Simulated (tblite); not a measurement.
# GFN1-xTB (GBe ε = 32.7, born kernel p16) run of [C2AgO6]2− ([Ag(CO3)2]2-)

What is the vertical ionisation energy of [C2AgO6]2− ([Ag(CO3)2]2-) at GFN1-xTB (GBe ε = 32.7, born kernel p16)? Input form: a Python script.

The calculation is run with tblite 0.8.0.

6 further runs of the same task are left out: 1 that didn't finish, 5 set aside as unsound or not needed.

## (1) The system as given

[C2AgO6]2−: 9 atoms, total charge -2, spin state doublet. SMILES: `O=C1[O][Ag-2]2([O]1)[O]C(=O)[O]2`. Geometry: a GFN2-xTB relaxation, a rough one for these elements and not checked as a minimum.

Bond lengths: Ag1–O2 2.143 Å, O2–C3 1.298 Å, C3–O4 1.229 Å, Ag1–O5 2.140 Å, C3–O5 1.298 Å, Ag1–O6 2.142 Å, O6–C7 1.298 Å, C7–O8 1.228 Å, Ag1–O9 2.140 Å, C7–O9 1.298 Å. Some angles: Ag1–O2–C3 92.2°, O2–Ag1–O5 61.2°, O2–Ag1–O6 180.0°, O2–Ag1–O9 118.8°, O5–Ag1–O6 118.8°, O5–Ag1–O9 180.0°, O6–Ag1–O9 61.2°, O2–C3–O4 122.8°, O2–C3–O5 114.3°, O4–C3–O5 122.8°.

## (2) The polarisability at GFN1-xTB (GBe ε = 32.7, born kernel p16)

Contents of job.py:

```python
import json
import numpy as np
from tblite.interface import Calculator
from tblite.library import ffi

symbols = ["Ag", "O", "C", "O", "O", "O", "C", "O", "O"]
numbers = np.array([47, 8, 6, 8, 8, 8, 6, 8, 8])
positions = np.array([  # bohr
    [-0.000265, -0.000472, 0.001380],
    [3.917081, 1.028087, 0.011962],
    [3.384386, 3.421500, -0.006274],
    [5.015333, 5.074009, -0.011017],
    [0.983489, 3.921900, -0.019729],
    [-3.915966, -1.027576, -0.009827],
    [-3.384235, -3.421935, 0.005726],
    [-5.016127, -5.073102, 0.002740],
    [-0.983697, -3.922410, 0.025058],
])

def dipole(field):
    calc = Calculator("GFN1-xTB", numbers, positions, charge=-2, uhf=1)
    calc.set("verbosity", 0)
    calc.set("accuracy", 0.01)
    calc.add("gbe-solvation", 32.7, "p16")
    calc.add("electric-field", ffi.new("double[3]", list(field)))
    return calc.singlepoint()

F = 0.002  # field step, atomic units
wfn = dipole([0.0, 0.0, 0.0])
alpha = np.array([(dipole(F * v).get('dipole') - dipole(-F * v).get('dipole')) / (2 * F) for v in np.eye(3)])
print(f"E = {wfn.get('energy'):.8f} Eh")
print("polarizability tensor (bohr^3)")
for row in alpha:
    print("".join(f"{v:12.4f}" for v in row))
w = np.linalg.eigvalsh((alpha + alpha.T) / 2)
print("principal values", np.round(w, 3), " isotropic %.3f" % w.mean())
out = {k: np.asarray(wfn.get(k)).tolist() for k in ("energy", "gradient", "charges", "dipole", "orbital-energies", "orbital-occupations")}
out.update(symbols=symbols, positions=(positions * 0.529177210903).tolist(), alpha=alpha.tolist())
json.dump(out, open("results.json", "w"))
```

Command:

```console
$ python job.py
```

What it wrote:

```text
E = -37.00644757 Eh
polarizability tensor (bohr^3)
     79.6127     40.9168     -0.0274
     40.9169     80.4651     -0.1027
     -0.0273     -0.1026     32.5775
principal values [ 32.577  39.12  120.958]  isotropic 64.218
```

It took 0.28 s on 1 thread of Intel Xeon Platinum 8488C (Sapphire Rapids), shared host.

## (3) Singlet [C2AgO6]−

Contents of calc.py:

```python
import json
import numpy as np
from tblite.interface import Calculator
from tblite.library import ffi

symbols = ["Ag", "O", "C", "O", "O", "O", "C", "O", "O"]
numbers = np.array([47, 8, 6, 8, 8, 8, 6, 8, 8])
positions = np.array([  # bohr
    [-0.000265, -0.000472, 0.001380],
    [3.917081, 1.028087, 0.011962],
    [3.384386, 3.421500, -0.006274],
    [5.015333, 5.074009, -0.011017],
    [0.983489, 3.921900, -0.019729],
    [-3.915966, -1.027576, -0.009827],
    [-3.384235, -3.421935, 0.005726],
    [-5.016127, -5.073102, 0.002740],
    [-0.983697, -3.922410, 0.025058],
])

def dipole(field):
    tb = Calculator("GFN1-xTB", numbers, positions, charge=-1, uhf=0)
    tb.set("verbosity", 0)
    tb.set("accuracy", 0.01)
    tb.add("gbe-solvation", 32.7, "p16")
    tb.add("electric-field", ffi.new("double[3]", list(field)))
    return tb.singlepoint()

F = 0.002  # field step, atomic units
sp = dipole([0.0, 0.0, 0.0])
alpha = np.array([(dipole(F * v).get('dipole') - dipole(-F * v).get('dipole')) / (2 * F) for v in np.eye(3)])
print(f"E = {sp.get('energy'):.8f} Eh")
print("polarizability tensor (bohr^3)")
for row in alpha:
    print("".join(f"{v:12.4f}" for v in row))
w = np.linalg.eigvalsh((alpha + alpha.T) / 2)
print("principal values", np.round(w, 3), " isotropic %.3f" % w.mean())
out = {k: np.asarray(sp.get(k)).tolist() for k in ("energy", "gradient", "charges", "dipole", "orbital-energies", "orbital-occupations")}
out.update(symbols=symbols, positions=(positions * 0.529177210903).tolist(), alpha=alpha.tolist())
json.dump(out, open("results.json", "w"))
```

Command:

```console
$ python calc.py
```

What it wrote:

```text
E = -36.66550726 Eh
polarizability tensor (bohr^3)
    105.8356     63.8467     -0.0569
     63.8478    107.1981     -0.1597
     -0.0569     -0.1596     33.7686
principal values [ 33.768  42.667 170.368]  isotropic 82.267
```

Wall time 0.28 s (1 thread of Intel Xeon Platinum 8488C (Sapphire Rapids), shared host).

## (4) What came out

Level: GFN1-xTB (GBe ε = 32.7, born kernel p16).

| quantity | value |
| --- | --- |
| doublet [C2AgO6]2−: total energy | -37.00645 Eh |
| doublet [C2AgO6]2−: HOMO energy (as the program lists it) | -8.21 eV |
| doublet [C2AgO6]2−: LUMO energy (as the program lists it) | -4.30 eV |
| doublet [C2AgO6]2−: largest force on an atom | 1.187 eV/Å |
| doublet [C2AgO6]2−: mean static polarisability | 64.2 bohr³ |
| singlet [C2AgO6]−: total energy | -36.66551 Eh |
| singlet [C2AgO6]−: HOMO energy | -12.37 eV |
| singlet [C2AgO6]−: LUMO energy | -10.31 eV |
| singlet [C2AgO6]−: HOMO–LUMO gap | 2.06 eV |
| singlet [C2AgO6]−: largest force on an atom | 2.564 eV/Å |
| singlet [C2AgO6]−: mean static polarisability | 82.3 bohr³ |
| vertical detachment energy (to the singlet anion) | 9.277 eV |

The vertical ionisation energy comes to 9.28 eV (214 kcal/mol). The largest force (doublet [C2AgO6]2−) is 1.19 eV/Å: the shape isn't a stationary point for this species at this level. The continuum is in equilibrium with both charges, so this lies below a true vertical value in solution, where the slow polarisation stays frozen. Only the singlet of the ionised species was computed; a triplet could lie lower. xTB total energies overstate such differences by several eV unless an empirical shift is taken off; none is applied here. Mulliken charges (doublet [C2AgO6]2−) run from -0.72 on O4 to +0.72 on Ag1.
